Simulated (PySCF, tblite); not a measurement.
# MgGa2Cl8, a cluster of ions: infrared bands, interaction energy and NMR shifts

Wanted: the infrared bands, interaction energy and NMR shifts for `[Mg+2]` with 2 × `[Cl][Ga-]([Cl])([Cl])[Cl]`.

Computed with tblite 0.8.0 and PySCF 2.14.0; each step states its level. No surroundings beyond the atoms listed, unless a continuum is named. Atoms count from 0, parts from 1.

## 1. The system as given

11 atoms, charge 0, multiplicity 1; geometry: rigid parts in contact. Parts: 1 = atom 0, `[Mg+2]`, charge 2; 2 = atoms 1–5, `[Cl][Ga-]([Cl])([Cl])[Cl]`, charge -1; 3 = atoms 6–10, `[Cl][Ga-]([Cl])([Cl])[Cl]`, charge -1.

## 2. Bringing the parts together with GFN1-xTB

What the job is given:

```
{"job": {"kind": "dock", "xc": "GFN1-xTB", "basis": "xTB"}, "charge": 0, "multiplicity": 1, "parts": [{"atoms": "0-0", "charge": 2, "multiplicity": 1}, {"atoms": "1-5", "charge": -1, "multiplicity": 1}, {"atoms": "6-10", "charge": -1, "multiplicity": 1}]}
Mg     0.426954    -0.921351    -0.325533
Cl     1.667725     1.951050    -3.462160
Ga     2.488870     0.782875    -1.887722
Cl     4.593936     0.929080    -1.667584
Cl     1.871088    -1.408767    -2.008385
Cl     1.383778     1.172942     0.043732
Cl    -0.157125    -2.350054     1.382326
Ga    -2.205507    -1.404189     1.103665
Cl    -3.734698    -2.878556     1.108635
Cl    -1.769146    -0.610710    -0.973580
Cl    -2.381104     0.222895     2.471184
```

Level: GFN1-xTB search for minima from random contacts, gas phase.

On the command line:

```bash
> OMP_NUM_THREADS=1 python cluster_run.py task.json out
```

This one command runs all jobs of the session in turn.

What it wrote:

```text
step      E/eV     max force
  0   -1032.44329    0.122
  1   -1032.44430    0.113
  2   -1032.44930    0.110
  3   -1032.45014    0.099
  4   -1032.45284    0.118
  5   -1032.45394    0.116
  6   -1032.45569    0.132
  7   -1032.45719    0.127
  8   -1032.45871    0.101
  9   -1032.45976    0.106
 10   -1032.46064    0.101
 11   -1032.46149    0.098
 12   -1032.46221    0.086
 13   -1032.46268    0.054
 14   -1032.46306    0.059
 15   -1032.46356    0.085
 16   -1032.46435    0.112
 17   -1032.46544    0.130
 18   -1032.46655    0.112
 19   -1032.46733    0.087
 20   -1032.46777    0.071
 21   -1032.46815    0.078
 22   -1032.46860    0.081
 23   -1032.46901    0.058
 24   -1032.46940    0.066
 25   -1032.46986    0.069
 26   -1032.47050    0.101
 27   -1032.47131    0.122
 28   -1032.47206    0.091
 29   -1032.47255    0.057
 30   -1032.47290    0.057
 31   -1032.47334    0.086
 32   -1032.47409    0.129
 33   -1032.47514    0.147
 34   -1032.47624    0.124
 35   -1032.47728    0.093
 36   -1032.47835    0.106
 37   -1032.47971    0.142
 38   -1032.48166    0.159
 39   -1032.48374    0.138
 40   -1032.48550    0.099
 41   -1032.48705    0.095
 42   -1032.48860    0.114
 43   -1032.49056    0.156
 44   -1032.49263    0.135
 45   -1032.49454    0.124
 46   -1032.49618    0.102
 47   -1032.49766    0.085
 48   -1032.49901    0.120
 49   -1032.50091    0.119
 50   -1032.50197    0.084
 51   -1032.50243    0.052
 52   -1032.50265    0.051
 53   -1032.50290    0.044
 54   -1032.50363    0.055
 55   -1032.50403    0.057
 56   -1032.50447    0.045
 57   -1032.50474    0.040
 58   -1032.50493    0.033
 59   -1032.50506    0.028
 60   -1032.50521    0.034
 61   -1032.50538    0.043
 62   -1032.50560    0.048
 63   -1032.50586    0.048
 64   -1032.50617    0.041
 65   -1032.50644    0.041
 66   -1032.50667    0.046
 67   -1032.50690    0.055
 68   -1032.50722    0.066
 69   -1032.50766    0.062
 70   -1032.50809    0.041
 71   -1032.50835    0.038
 72   -1032.50850    0.035
 73   -1032.50867    0.033
 74   -1032.50893    0.033
 75   -1032.50918    0.024
 76   -1032.50938    0.021
 77   -1032.50950    0.024
 78   -1032.50959    0.026
 79   -1032.50968    0.025
 80   -1032.50975    0.017
 81   -1032.50982    0.031
 82   -1032.50990    0.035
 83   -1032.51004    0.032
 84   -1032.51024    0.023
 85   -1032.51040    0.020
 86   -1032.51052    0.027
 87   -1032.51062    0.027
 88   -1032.51072    0.020
 89   -1032.51079    0.016
 90   -1032.51086    0.019
 91   -1032.51094    0.025
 92   -1032.51104    0.028
 93   -1032.51114    0.031
 94   -1032.51125    0.028
 95   -1032.51133    0.023
 96   -1032.51139    0.023
 97   -1032.51141    0.013

distinct minima (kcal/mol above the lowest): 0.00
binding energy -734.995 kcal/mol
```

Relaxation path:

| step | energy from step 0 (eV) | largest force (eV/Å) |
| --- | --- | --- |
| 0 | 0.0000 | 0.1220 |
| 4 | -0.0095 | 0.1179 |
| 8 | -0.0154 | 0.1012 |
| 12 | -0.0189 | 0.0861 |
| 16 | -0.0211 | 0.1122 |
| 20 | -0.0245 | 0.0716 |
| 24 | -0.0261 | 0.0663 |
| 28 | -0.0288 | 0.0911 |
| 32 | -0.0308 | 0.1294 |
| 36 | -0.0351 | 0.1059 |
| 40 | -0.0422 | 0.0986 |
| 44 | -0.0493 | 0.1346 |
| 48 | -0.0557 | 0.1203 |
| 52 | -0.0594 | 0.0502 |
| 56 | -0.0612 | 0.0447 |
| 60 | -0.0619 | 0.0339 |
| 64 | -0.0629 | 0.0404 |
| 68 | -0.0639 | 0.0653 |
| 72 | -0.0652 | 0.0348 |
| 76 | -0.0661 | 0.0207 |
| 80 | -0.0665 | 0.0164 |
| 84 | -0.0670 | 0.0234 |
| 88 | -0.0674 | 0.0201 |
| 92 | -0.0678 | 0.0279 |
| 96 | -0.0681 | 0.0230 |
| 97 | -0.0681 | 0.0134 |

Close pairs (by a distance rule), those that changed most:

| bond | before (Å) | after (Å) | change (Å) |
| --- | --- | --- | --- |
| Mg0–Cl5 | 2.332 | 2.300 | -0.032 |
| Mg0–Cl4 | 2.270 | 2.301 | +0.030 |
| Ga2–Cl5 | 2.259 | 2.275 | +0.016 |
| Mg0–Cl9 | 2.311 | 2.301 | -0.009 |
| Ga7–Cl10 | 2.133 | 2.125 | -0.008 |
| Ga7–Cl9 | 2.266 | 2.274 | +0.008 |
| Ga2–Cl4 | 2.280 | 2.273 | -0.007 |
| Ga2–Cl3 | 2.122 | 2.125 | +0.004 |

The start already departs from the parts as drawn, at Mg0–Cl4, Mg0–Cl5, Mg0–Cl6, Mg0–Cl9.

Contacts between the parts in the structure taken on (a selection, picked against the atoms' radii; other short pairs can be missing):

| atoms | distance (Å) | kind (by distance and angle) | angle (°) |
| --- | --- | --- | --- |
| Mg0···Cl6 | 2.30 | bonding distance | – |
| Mg0···Cl5 | 2.30 | bonding distance | – |
| Mg0···Cl4 | 2.30 | bonding distance | – |
| Mg0···Cl9 | 2.30 | bonding distance | – |

## 3. Infrared spectrum: GFN1-xTB

What the job is given:

```
{"job": {"kind": "ir", "xc": "GFN1-xTB", "basis": "xTB"}, "charge": 0, "multiplicity": 1, "parts": [{"atoms": "0-0", "charge": 2, "multiplicity": 1}, {"atoms": "1-5", "charge": -1, "multiplicity": 1}, {"atoms": "6-10", "charge": -1, "multiplicity": 1}]}
Mg     0.199093    -0.406316    -0.380679
Cl     2.380319     1.872344    -3.780529
Ga     2.639037     0.673465    -2.044733
Cl     4.651107     0.252128    -1.506129
Cl     1.400949    -1.229306    -2.161484
Cl     1.466054     1.510786    -0.284726
Cl     0.011676    -1.676129     1.527077
Ga    -2.240923    -1.495454     1.278148
Cl    -3.120766    -3.381785     0.845926
Cl    -2.084230    -0.215407    -0.594851
Cl    -3.117542    -0.419112     2.886560
```

Method: GFN1-xTB harmonic vibrations, gas phase.

What it wrote:

```text
mode    cm-1     km/mol
  1      12.6      1.75
  2      12.7      1.75
  3      27.9      0.00
  4      55.6      0.00
  5      64.2      4.37
  6      64.2      4.41
  7      88.6      0.00
  8      94.8      0.00
  9     111.0     21.25
 10     114.3     23.83
 11     114.3     24.40
 12     125.1      0.00
 13     130.1     15.37
 14     130.2     14.95
 15     149.3     40.52
 16     225.3      1.28
 17     225.9      1.73
 18     232.9      0.04
 19     274.7    245.20
 20     284.7      0.06
 21     296.4    201.95
 22     297.6    205.20
 23     366.8    322.05
 24     392.2      5.48
 25     392.4     57.71
 26     429.0    158.07
 27     429.1    158.98
```

The strongest bands and the atoms that carry them:

| cm⁻¹ | km/mol | atoms |
| --- | --- | --- |
| 275 | 245.2 | Cl5 19 %, Cl4 19 %, Cl6 19 %, Cl9 19 % |
| 296 | 201.9 | Mg0 42 %, Cl9 12 %, Cl6 12 %, Cl4 12 % |
| 298 | 205.2 | Mg0 43 %, Cl5 12 %, Cl4 12 %, Cl6 11 % |
| 367 | 322.1 | Mg0 65 % |
| 429 | 158.1 | Ga7 41 %, Cl10 30 %, Cl8 28 % |
| 429 | 159.0 | Ga2 41 %, Cl3 29 %, Cl1 29 % |

Strongest bands of the parts alone (cm⁻¹, km/mol): part 2: 344 (170), 344 (170), 344 (170); part 3: 344 (170), 344 (170), 344 (170). Tight-binding stretches of bonds to Ge, As and heavier atoms can be hundreds of cm⁻¹ off.

On forming the cluster at 298.15 K and 1 atm (harmonic, kcal/mol): zero-point energy +1.71, all enthalpy terms beyond the electronic energy +1.87, −TΔS +19.02.

## 4. Counterpoise and decomposition: PBE0-D3(BJ)/def2-SVPD

What the job is given:

```
{"job": {"kind": "inter", "xc": "PBE0", "basis": "def2-SVPD", "disp": "d3bj", "pairs": true}, "charge": 0, "multiplicity": 1, "parts": [{"atoms": "0-0", "charge": 2, "multiplicity": 1}, {"atoms": "1-5", "charge": -1, "multiplicity": 1}, {"atoms": "6-10", "charge": -1, "multiplicity": 1}]}
Mg     0.199093    -0.406316    -0.380679
Cl     2.380319     1.872344    -3.780529
Ga     2.639037     0.673465    -2.044733
Cl     4.651107     0.252128    -1.506129
Cl     1.400949    -1.229306    -2.161484
Cl     1.466054     1.510786    -0.284726
Cl     0.011676    -1.676129     1.527077
Ga    -2.240923    -1.495454     1.278148
Cl    -3.120766    -3.381785     0.845926
Cl    -2.084230    -0.215407    -0.594851
Cl    -3.117542    -0.419112     2.886560
```

Level: PBE0-D3(BJ)/def2-SVPD interaction energy, counterpoise and uncorrected, gas phase.

What it wrote:

```text
part 1, own basis, geometry of the cluster
coarse grid: 1624 points
cycle   1  E = -199.0375435023  dE =  8.231e-01  |g| = 1.085e-01  |ddm| = 1.798e+00
cycle   2  E = -199.0396230539  dE = -2.080e-03  |g| = 1.754e-02  |ddm| = 9.834e-02
cycle   3  E = -199.0396761980  dE = -5.314e-05  |g| = 9.307e-05  |ddm| = 1.647e-02
cycle   4  E = -199.0396761997  dE = -1.647e-09  |g| = 1.449e-06  |ddm| = 1.167e-04
final grid: 11536 points
cycle   5  E = -199.0564479784  dE = -4.932e-07  |g| = 2.608e-04  |ddm| = 1.787e-03
cycle   6  E = -199.0564479900  dE = -1.163e-08  |g| = 4.146e-05  |ddm| = 2.801e-04
cycle   7  E = -199.0564479903  dE = -2.978e-10  |g| = 6.717e-08  |ddm| = 3.817e-05
converged SCF energy = -199.0564479903

part 2, own basis, geometry of the cluster
coarse grid: 32680 points
cycle   1  E = -3764.2568810987  dE = -3.674e-01  |g| = 6.613e-01  |ddm| = 3.088e+00
cycle   2  E = -3764.2125389985  dE =  4.434e-02  |g| = 8.777e-01  |ddm| = 1.843e+00
cycle   3  E = -3764.3410678975  dE = -1.285e-01  |g| = 7.150e-02  |ddm| = 1.022e+00
cycle   4  E = -3764.3424408256  dE = -1.373e-03  |g| = 1.330e-02  |ddm| = 1.258e-01
cycle   5  E = -3764.3424875700  dE = -4.674e-05  |g| = 3.224e-03  |ddm| = 2.061e-02
cycle   6  E = -3764.3424904011  dE = -2.831e-06  |g| = 4.530e-04  |ddm| = 4.549e-03
final grid: 60280 points
cycle   7  E = -3764.3424987882  dE = -2.798e-08  |g| = 4.657e-04  |ddm| = 1.737e-03
cycle   8  E = -3764.3424987663  dE =  2.193e-08  |g| = 5.321e-04  |ddm| = 1.367e-03
cycle   9  E = -3764.3424988499  dE = -8.359e-08  |g| = 8.735e-05  |ddm| = 7.785e-04
cycle  10  E = -3764.3424988508  dE = -9.386e-10  |g| = 4.387e-06  |ddm| = 7.940e-05
converged SCF energy = -3764.3424988508

part 3, own basis, geometry of the cluster
coarse grid: 32680 points
cycle   1  E = -3764.2569207779  dE = -3.672e-01  |g| = 6.613e-01  |ddm| = 3.088e+00
cycle   2  E = -3764.2126085079  dE =  4.431e-02  |g| = 8.776e-01  |ddm| = 1.843e+00
cycle   3  E = -3764.3410926094  dE = -1.285e-01  |g| = 7.150e-02  |ddm| = 1.021e+00
cycle   4  E = -3764.3424654721  dE = -1.373e-03  |g| = 1.329e-02  |ddm| = 1.258e-01
cycle   5  E = -3764.3425121810  dE = -4.671e-05  |g| = 3.223e-03  |ddm| = 2.060e-02
cycle   6  E = -3764.3425150096  dE = -2.829e-06  |g| = 4.530e-04  |ddm| = 4.547e-03
final grid: 60280 points
cycle   7  E = -3764.3425065853  dE = -2.519e-08  |g| = 4.801e-04  |ddm| = 1.734e-03
cycle   8  E = -3764.3425065629  dE =  2.236e-08  |g| = 5.461e-04  |ddm| = 1.392e-03
cycle   9  E = -3764.3425066510  dE = -8.814e-08  |g| = 8.724e-05  |ddm| = 7.926e-04
cycle  10  E = -3764.3425066520  dE = -9.550e-10  |g| = 4.372e-06  |ddm| = 8.014e-05
converged SCF energy = -3764.3425066520

part 1, own basis, relaxed alone: E = -199.0564479903 (as before)

part 2, own basis, relaxed alone
coarse grid: 32680 points
cycle   1  E = -3764.2702877153  dE = -3.527e-01  |g| = 6.506e-01  |ddm| = 3.114e+00
cycle   2  E = -3764.2338865745  dE =  3.640e-02  |g| = 8.498e-01  |ddm| = 1.771e+00
cycle   3  E = -3764.3491930563  dE = -1.153e-01  |g| = 7.140e-02  |ddm| = 9.648e-01
cycle   4  E = -3764.3505384261  dE = -1.345e-03  |g| = 1.185e-02  |ddm| = 1.248e-01
cycle   5  E = -3764.3505752292  dE = -3.680e-05  |g| = 2.833e-03  |ddm| = 1.863e-02
cycle   6  E = -3764.3505773593  dE = -2.130e-06  |g| = 4.478e-04  |ddm| = 3.960e-03
final grid: 60280 points
cycle   7  E = -3764.3505464814  dE = -2.248e-08  |g| = 4.717e-04  |ddm| = 1.644e-03
cycle   8  E = -3764.3505464502  dE =  3.116e-08  |g| = 5.560e-04  |ddm| = 1.362e-03
cycle   9  E = -3764.3505465440  dE = -9.378e-08  |g| = 1.007e-04  |ddm| = 8.155e-04
cycle  10  E = -3764.3505465450  dE = -1.071e-09  |g| = 3.117e-06  |ddm| = 7.901e-05
cycle  11  E = -3764.3505465451  dE = -1.091e-11  |g| = 1.655e-06  |ddm| = 8.702e-06
converged SCF energy = -3764.3505465451

part 3, own basis, relaxed alone: E = -3764.3505465451 (as before)

cluster
final grid: 132080 points
cycle   1  E = -7728.3013871064  dE = -4.362e-02  |g| = 7.639e-01  |ddm| = 6.715e+00
cycle   2  E = -7728.2678574047  dE =  3.353e-02  |g| = 8.484e-01  |ddm| = 5.050e+00
cycle   3  E = -7728.4926346087  dE = -2.248e-01  |g| = 6.752e-02  |ddm| = 2.049e+00
cycle   4  E = -7728.4932782347  dE = -6.436e-04  |g| = 3.693e-02  |ddm| = 1.786e-01
cycle   5  E = -7728.4935018019  dE = -2.236e-04  |g| = 3.639e-03  |ddm| = 5.384e-02
cycle   6  E = -7728.4935045161  dE = -2.714e-06  |g| = 1.068e-03  |ddm| = 1.054e-02
cycle   7  E = -7728.4935048585  dE = -3.424e-07  |g| = 1.553e-04  |ddm| = 2.382e-03
cycle   8  E = -7728.4935048648  dE = -6.290e-09  |g| = 4.387e-05  |ddm| = 3.237e-04
cycle   9  E = -7728.4935048654  dE = -6.003e-10  |g| = 6.571e-06  |ddm| = 8.559e-05
converged SCF energy = -7728.4935048654

part 1 in the basis of the cluster
final grid: 132080 points
cycle   1  E = -199.0583164012  dE = -1.868e-03  |g| = 2.919e-03  |ddm| = 4.016e-01
cycle   2  E = -199.0583175246  dE = -1.123e-06  |g| = 4.924e-04  |ddm| = 1.036e-02
cycle   3  E = -199.0583175602  dE = -3.567e-08  |g| = 4.113e-05  |ddm| = 1.268e-03
cycle   4  E = -199.0583175605  dE = -2.447e-10  |g| = 1.065e-07  |ddm| = 1.071e-04
converged SCF energy = -199.0583175605

part 2 in the basis of the cluster
final grid: 132080 points
cycle   1  E = -3764.3452871884  dE = -2.791e-03  |g| = 4.079e-03  |ddm| = 2.073e+00
cycle   2  E = -3764.3452922157  dE = -5.027e-06  |g| = 2.263e-03  |ddm| = 9.887e-02
cycle   3  E = -3764.3452932500  dE = -1.034e-06  |g| = 1.410e-03  |ddm| = 8.907e-03
cycle   4  E = -3764.3452936872  dE = -4.373e-07  |g| = 3.743e-04  |ddm| = 2.579e-03
cycle   5  E = -3764.3452937109  dE = -2.363e-08  |g| = 3.067e-05  |ddm| = 4.754e-04
cycle   6  E = -3764.3452937110  dE = -1.319e-10  |g| = 1.490e-05  |ddm| = 7.142e-05
converged SCF energy = -3764.3452937110

part 3 in the basis of the cluster
final grid: 132080 points
cycle   1  E = -3764.3452996486  dE = -2.791e-03  |g| = 4.083e-03  |ddm| = 2.074e+00
cycle   2  E = -3764.3453046763  dE = -5.028e-06  |g| = 2.272e-03  |ddm| = 9.889e-02
cycle   3  E = -3764.3453057212  dE = -1.045e-06  |g| = 1.411e-03  |ddm| = 8.917e-03
cycle   4  E = -3764.3453061585  dE = -4.373e-07  |g| = 3.751e-04  |ddm| = 2.582e-03
cycle   5  E = -3764.3453061822  dE = -2.374e-08  |g| = 3.070e-05  |ddm| = 4.766e-04
cycle   6  E = -3764.3453061823  dE = -1.364e-10  |g| = 1.490e-05  |ddm| = 7.133e-05
converged SCF energy = -3764.3453061823

parts 1 and 2 in the basis of the cluster
final grid: 132080 points
cycle   1  E = -3962.7353716477  dE =  9.725e-01  |g| = 1.174e+00  |ddm| = 8.017e+00
cycle   2  E = -3961.9005430451  dE =  8.348e-01  |g| = 2.344e+00  |ddm| = 9.094e+00
cycle   3  E = -3963.7098147690  dE = -1.809e+00  |g| = 6.856e-01  |ddm| = 4.057e+00
cycle   4  E = -3963.8419663050  dE = -1.322e-01  |g| = 3.497e-01  |ddm| = 1.384e+00
cycle   5  E = -3963.8802779709  dE = -3.831e-02  |g| = 1.571e-01  |ddm| = 6.540e-01
cycle   6  E = -3963.8894556646  dE = -9.178e-03  |g| = 7.154e-02  |ddm| = 3.611e-01
cycle   7  E = -3963.8915936334  dE = -2.138e-03  |g| = 9.194e-03  |ddm| = 2.742e-01
cycle   8  E = -3963.8916205247  dE = -2.689e-05  |g| = 4.079e-03  |ddm| = 3.266e-02
cycle   9  E = -3963.8916259016  dE = -5.377e-06  |g| = 3.233e-04  |ddm| = 9.604e-03
cycle  10  E = -3963.8916259469  dE = -4.527e-08  |g| = 1.233e-04  |ddm| = 1.147e-03
cycle  11  E = -3963.8916259513  dE = -4.398e-09  |g| = 3.274e-05  |ddm| = 2.711e-04
cycle  12  E = -3963.8916259517  dE = -4.165e-10  |g| = 7.714e-06  |ddm| = 9.189e-05
converged SCF energy = -3963.8916259517

parts 1 and 3 in the basis of the cluster
final grid: 132080 points
cycle   1  E = -3962.7347440030  dE =  9.731e-01  |g| = 1.175e+00  |ddm| = 8.014e+00
cycle   2  E = -3961.8972491350  dE =  8.375e-01  |g| = 2.346e+00  |ddm| = 9.093e+00
cycle   3  E = -3963.7093929015  dE = -1.812e+00  |g| = 6.863e-01  |ddm| = 4.057e+00
cycle   4  E = -3963.8418405727  dE = -1.324e-01  |g| = 3.500e-01  |ddm| = 1.385e+00
cycle   5  E = -3963.8802185042  dE = -3.838e-02  |g| = 1.572e-01  |ddm| = 6.542e-01
cycle   6  E = -3963.8894072500  dE = -9.189e-03  |g| = 7.154e-02  |ddm| = 3.614e-01
cycle   7  E = -3963.8915426581  dE = -2.135e-03  |g| = 9.193e-03  |ddm| = 2.738e-01
cycle   8  E = -3963.8915695010  dE = -2.684e-05  |g| = 4.077e-03  |ddm| = 3.258e-02
cycle   9  E = -3963.8915748641  dE = -5.363e-06  |g| = 3.287e-04  |ddm| = 9.566e-03
cycle  10  E = -3963.8915749094  dE = -4.530e-08  |g| = 1.338e-04  |ddm| = 1.158e-03
cycle  11  E = -3963.8915749146  dE = -5.210e-09  |g| = 3.362e-05  |ddm| = 2.943e-04
cycle  12  E = -3963.8915749150  dE = -4.147e-10  |g| = 8.709e-06  |ddm| = 9.534e-05
converged SCF energy = -3963.8915749150

parts 2 and 3 in the basis of the cluster
final grid: 132080 points
cycle   1  E = -7528.5944217668  dE = -7.747e-03  |g| = 1.151e-01  |ddm| = 3.319e+00
cycle   2  E = -7528.5931418002  dE =  1.280e-03  |g| = 1.350e-01  |ddm| = 4.684e-01
cycle   3  E = -7528.5989610040  dE = -5.819e-03  |g| = 8.319e-03  |ddm| = 2.397e-01
cycle   4  E = -7528.5989764745  dE = -1.547e-05  |g| = 2.509e-03  |ddm| = 1.711e-02
cycle   5  E = -7528.5989776264  dE = -1.152e-06  |g| = 8.525e-04  |ddm| = 5.604e-03
cycle   6  E = -7528.5989777599  dE = -1.335e-07  |g| = 1.051e-04  |ddm| = 1.411e-03
cycle   7  E = -7528.5989777632  dE = -3.296e-09  |g| = 3.069e-05  |ddm| = 2.611e-04
cycle   8  E = -7528.5989777635  dE = -2.838e-10  |g| = 2.478e-06  |ddm| = 6.817e-05
converged SCF energy = -7528.5989777635

Interaction energy (kcal/mol)
  counterpoise     -473.350
  uncorrected      -478.034
  dispersion part    -6.114
  deformation        10.146
  binding          -463.204

Decomposition of the uncorrected value (kcal/mol)
  electrostatic    -405.907
  Pauli              81.913
  orbital          -147.926
  dispersion         -6.114

Charge of each part in the cluster: 1.898 -0.949 -0.949

Pairs (kcal/mol): 1-2 -308.224, 1-3 -308.184, 2-3 55.359
  two-body sum -561.049, many-body rest 87.699
```

Run time: 2.2 min. Hardware: 1 thread of AMD EPYC 9R45, shared host; peak memory 0.87 GiB.

Contacts at this geometry (a selection, picked against the atoms' radii; other short pairs can be missing):

| atoms | distance (Å) | kind (by distance and angle) | angle (°) |
| --- | --- | --- | --- |
| Mg0···Cl6 | 2.30 | bonding distance | – |
| Mg0···Cl5 | 2.30 | bonding distance | – |
| Mg0···Cl4 | 2.30 | bonding distance | – |
| Mg0···Cl9 | 2.30 | bonding distance | – |

The decomposition goes in steps from the parts' own densities: electrostatics between them unchanged, then the rise on making their orbitals orthogonal (called Pauli here; it holds the exchange-correlation between the parts too, so it can be small or negative at long range), then orbital relaxation, then the dispersion term. Charges of the parts share the cluster's density out in proportion to the parts' own densities.

The SCF energies in the log hold no dispersion term; the tabulated energies do.

The parts:

| part | SMILES | deformation (kcal/mol) | HOMO alone (eV) | charge in the cluster (e) |
| --- | --- | --- | --- | --- |
| 1 | [Mg+2] | 0.00 | -71.23 | 1.898 |
| 2 | [Cl][Ga-]([Cl])([Cl])[Cl] | 5.08 | -4.60 | -0.949 |
| 3 | [Cl][Ga-]([Cl])([Cl])[Cl] | 5.07 | -4.60 | -0.949 |

[end of part 1 of 2]
